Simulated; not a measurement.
# LuScO3: a trial structure relaxed

Where does this trial cell of LuScO3 go when cell and atoms are let free?

Method: DFT PBE, scalar-relativistic, plane waves, PAW.

2 further runs of the same task are left out: 1 that didn't finish, 1 set aside as unsound or not needed. Runs told in other sessions of the task aren't counted.

## Step 1: Starting point

It takes space group Pmmm (No. 47, orthorhombic). The conventional cell has a = 3.816 Å, b = 3.939 Å, c = 4.147 Å, α = 90.00°, β = 90.00°, γ = 90.00°. Lu (site symmetry mmm) is surrounded by 12 O at 2.74 to 2.86 Å. Around Sc (site symmetry mmm) lie 6 O at 1.91 to 2.07 Å. O (site symmetry mmm) has 2 Sc at 1.91 Å and 4 Lu at 2.86 Å in its first shell of neighbours. O (site symmetry mmm) has 2 Sc at 2.07 Å and 4 Lu at 2.74 Å in its first shell of neighbours. O (site symmetry mmm) is surrounded by 2 Sc at 1.97 Å and 4 Lu at 2.82 Å.

As a file:

```cif
data_structure
_symmetry_space_group_name_H-M 'P 1'
_symmetry_Int_Tables_number 1
_cell_length_a 3.8159
_cell_length_b 3.9390
_cell_length_c 4.1467
_cell_angle_alpha 90.000
_cell_angle_beta 90.000
_cell_angle_gamma 90.000
_cell_volume 62.33
loop_
_atom_site_label
_atom_site_type_symbol
_atom_site_fract_x
_atom_site_fract_y
_atom_site_fract_z
_atom_site_occupancy
Lu1 Lu 0.00000 0.00000 0.00000 1
Sc1 Sc 0.50000 0.50000 0.50000 1
O1 O 0.00000 0.50000 0.50000 1
O2 O 0.50000 0.50000 0.00000 1
O3 O 0.50000 0.00000 0.50000 1
```

Recipe of the guess: species swapped into a database cell of TiPbO3 (Pmmm, No. 47), with Sc on the Ti sites and Lu on the Pb sites. Lengths come from tabulated atomic sizes and are only a guess.

## Step 2: Probe: one point on a coarse mesh

input.yaml

```yaml
crystal:
  lattice:
    - [3.81587425, 0.0, 0.0]
    - [0.0, 3.93896697, 0.0]
    - [0.0, 0.0, 4.14674745]
  atoms:
    - { symbol: Lu, position: [0.0, 0.0, 0.0] }
    - { symbol: Sc, position: [0.5, 0.5, 0.5] }
    - { symbol: O, position: [0.0, 0.5, 0.5] }
    - { symbol: O, position: [0.5, 0.5, 0.0] }
    - { symbol: O, position: [0.5, 0.0, 0.5] }
basis:
  ecutwfc: 420
kpoints:
  mp_grid: { grid: [4, 4, 4] }
hamiltonian:
  xc: pbe
scf:
  occupations: { method: gaussian, width: 0.1 }
  lower_state_search: "off"
output:
  forces: true
  stress: true
  eigenvalues: true
```

The run is started by

```sh
> dft run input.yaml --threads 1 --pin off --max-ram 2560MiB --backend cpu --events-out ev --progress --plain --runs-dir out
```

The program printed, shortened:

```text
[...]
SCF converged after 8 iterations
Free energy (F): -18577.384323 eV
[...]
E sigma→0 (E₀):  -18577.384323 eV
Fermi energy:    12.767771 eV
[...]
--- Forces (eV/Å), atoms counted from 1 ---
  atom   1  Lu     0.00000000     0.00000000     0.00000000
  atom   2  Sc     0.00000000     0.00000000     0.00000000
  atom   3  O      0.00000000     0.00000000     0.00000000
  atom   4  O      0.00000000     0.00000000     0.00000000
  atom   5  O     -0.00000000     0.00000000     0.00000000
[...]
--- Stress (GPa, compression-positive) ---
       17.705877       0.000000       0.000000
        0.000000       6.247911       0.000000
        0.000000       0.000000      -7.324416
  P = ⅓ Tr σ = 5.5431 GPa (55.431 kbar)
--- Band table (eV; the first three rows and the last of 27) ---
[...]
```

It took 4.5 s on 1 thread of Arm Neoverse V1, shared host; peak memory 0.36 GiB.

From the probe: pressure 5.5 GPa, largest force 0.00 eV/Å, gap on this mesh 1.84 eV. A cheap, loose relaxation comes first.

[end of part 1 of 3]
